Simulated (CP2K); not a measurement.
# GaH2F (SMILES [F][GaH2]): GFN1-xTB

What is the energy change on altering one bond length of GaH2F at GFN1-xTB? 

The results are computed with CP2K 2026.2.

2 further runs of the same task are left out: 1 that didn't finish, 1 set aside as unsound or not needed.

**1. The system as given**

GaH2F has 4 atoms, charge 0, and is taken as a singlet. SMILES: `[F][GaH2]`. The shape comes from GFN2-xTB, which is rough for such elements, and wasn't checked as a minimum.

Bond lengths: F1–Ga2 1.732 Å, Ga2–H3 1.542 Å, Ga2–H4 1.543 Å. Angles: F1–Ga2–H3 115.5°, F1–Ga2–H4 115.6°, H3–Ga2–H4 128.9°.

**2. A single-point energy at GFN1-xTB**

Input file gas.inp:

```
&GLOBAL
   PROJECT_NAME gas
   RUN_TYPE ENERGY
   PRINT_LEVEL MEDIUM
&END GLOBAL

&FORCE_EVAL
   METHOD QUICKSTEP
   &DFT
      &QS
         METHOD XTB
         EPS_DEFAULT 1.0E-10
         &XTB
            GFN_TYPE 1
            CHECK_ATOMIC_CHARGES F
         &END XTB
      &END QS
      &POISSON
         PERIODIC NONE
         POISSON_SOLVER ANALYTIC
      &END POISSON
      &SCF
         SCF_GUESS ATOMIC
         EPS_SCF 1.0E-06
         MAX_SCF 100
         &DIAGONALIZATION
            ALGORITHM STANDARD
         &END DIAGONALIZATION
         &MIXING
            METHOD DIRECT_P_MIXING
            ALPHA 0.4
         &END MIXING
      &END SCF
      &PRINT
         &MOMENTS
            PERIODIC F
            REFERENCE COM
            MAX_MOMENT 1
         &END MOMENTS
         &MO ON
            ENERGIES T
            OCCUPATION_NUMBERS T
            NDIGITS 6
            &EACH
               QS_SCF 0
            &END EACH
            ADD_LAST NUMERIC
         &END MO
         &HIRSHFELD OFF
         &END HIRSHFELD
      &END PRINT
   &END DFT
   &SUBSYS
      &CELL
         ABC 12.3 11.2 12.8
         PERIODIC NONE
      &END CELL
      &COORD
         F      5.304480     4.992605     7.775590
         Ga     5.915320     5.492215     6.233810
         H      5.017840     5.159845     5.024410
         H      7.282160     6.207395     6.257380
      &END COORD
   &END SUBSYS
&END FORCE_EVAL
```

Launch:

```sh
$ OMP_NUM_THREADS=1 cp2k.psmp -i gas.inp > gas.out 2>&1
```

What it wrote, cut to the lines that bear on the results:

```text
CP2K| version string:                                       CP2K version 2026.2
[...]
 GLOBAL| Method name                                                        CP2K
[...]
 GLOBAL| Run type                                                         ENERGY
[...]
                             - Atoms:                                          4
[...]
                             - Spherical basis functions:                     17
[...]
 Number of electrons:                                                         12
[...]
     1 P_Mix/Diag. 0.40E+00    0.0     0.60615169        -7.5107475504 -7.51E+00
[...]
    12 DIIS/Diag.  0.32E-07    0.0     0.00000002        -7.5827738923 -3.33E-07
  *** SCF run converged in    12 steps ***
[...]
 TB_DIPOLE| Moment [Debye]          0.87985483       0.72009203      -2.22061770
 TB_DIPOLE| Derivative [a.u.]       0.00000000       0.00000000       0.00000000
[...]
 ENERGY| Total FORCE_EVAL ( QS ) energy [hartree]             -7.582773892263203
[...]
```

Wall time 0.32 s (1 thread of Arm Neoverse V1, shared host).

**3. The distorted shape at the same level**

Input file calc.inp:

```
&GLOBAL
    PROJECT calc
    RUN_TYPE ENERGY
    PRINT_LEVEL MEDIUM
&END

&FORCE_EVAL
    METHOD QS
    &DFT
        &QS
            METHOD XTB
            EPS_DEFAULT 1.0E-10
            &XTB
                GFN_TYPE 1
                CHECK_ATOMIC_CHARGES F
            &END
        &END
        # cluster boundary conditions
        &POISSON
            PERIODIC NONE
            POISSON_SOLVER ANALYTIC
        &END
        &SCF
            SCF_GUESS ATOMIC
            EPS_SCF 1.0E-06
            MAX_SCF 100
            &DIAGONALIZATION
                ALGORITHM STANDARD
            &END
            &MIXING
                METHOD DIRECT_P_MIXING
                ALPHA 0.4
            &END
        &END
        &PRINT
            &MOMENTS
                PERIODIC F
                REFERENCE COM
                MAX_MOMENT 1
            &END
            &MO ON
                ENERGIES T
                OCCUPATION_NUMBERS T
                NDIGITS 6
                &EACH
                    QS_SCF 0
                &END
                ADD_LAST NUMERIC
            &END
            &HIRSHFELD OFF
            &END
        &END
    &END
    &SUBSYS
        &CELL
            ABC 12.4 11.3 12.8
            PERIODIC NONE
        &END
        &COORD
            F      5.286138     5.006846     7.775590
            Ga     5.896978     5.506456     6.233810
            H      4.999498     5.174086     5.024410
            H      7.400502     6.293154     6.259737
        &END
    &END
&END
```

Launch:

```sh
$ OMP_NUM_THREADS=1 cp2k.psmp calc.inp > calc.out
```

What it wrote, cut to the lines that bear on the results:

```text
CP2K| version string:                                       CP2K version 2026.2
[...]
 GLOBAL| Method name                                                        CP2K
[...]
 GLOBAL| Run type                                                         ENERGY
[...]
                             - Atoms:                                          4
[...]
                             - Spherical basis functions:                     17
[...]
 Number of electrons:                                                         12
[...]
     1 P_Mix/Diag. 0.40E+00    0.0     0.61906626        -7.5040097904 -7.50E+00
[...]
    14 DIIS/Diag.  0.80E-08    0.0     0.00000029        -7.5766347378 -1.55E-12
  *** SCF run converged in    14 steps ***
[...]
 TB_DIPOLE| Moment [Debye]          0.65432789       0.60785678      -2.27499155
 TB_DIPOLE| Derivative [a.u.]       0.00000000       0.00000000       0.00000000
[...]
 ENERGY| Total FORCE_EVAL ( QS ) energy [hartree]             -7.576634737805294
[...]
```

Wall time 0.32 s (1 thread of Arm Neoverse V1, shared host).

**4. Results**

Level: GFN1-xTB.

```
                                                          quantity         value
                                         first shape: total energy   -7.58277 Eh
            first shape: dipole moment (from atomic charges alone)        2.49 D
                                          first shape: HOMO energy     -12.47 eV
                                    first shape: dispersion energy  -1.13 kJ/mol
                                     distorted shape: total energy   -7.57663 Eh
        distorted shape: dipole moment (from atomic charges alone)        2.44 D
                                      distorted shape: HOMO energy     -12.44 eV
                                distorted shape: dispersion energy  -1.13 kJ/mol
energy change with the Ga2–H4 bond stretched from 1.543 to 1.697 Å      0.167 eV
```

With the Ga2–H4 bond stretched from 1.543 to 1.697 Å the energy rises by 0.17 eV (16.1 kJ/mol). The first shape isn't relaxed at this level, so the change isn't measured from a minimum. The dipole (first shape) comes from point charges on the atoms alone, without atomic dipoles, so it is partial. The dipole (distorted shape) comes from point charges on the atoms alone, without atomic dipoles, so it is partial.
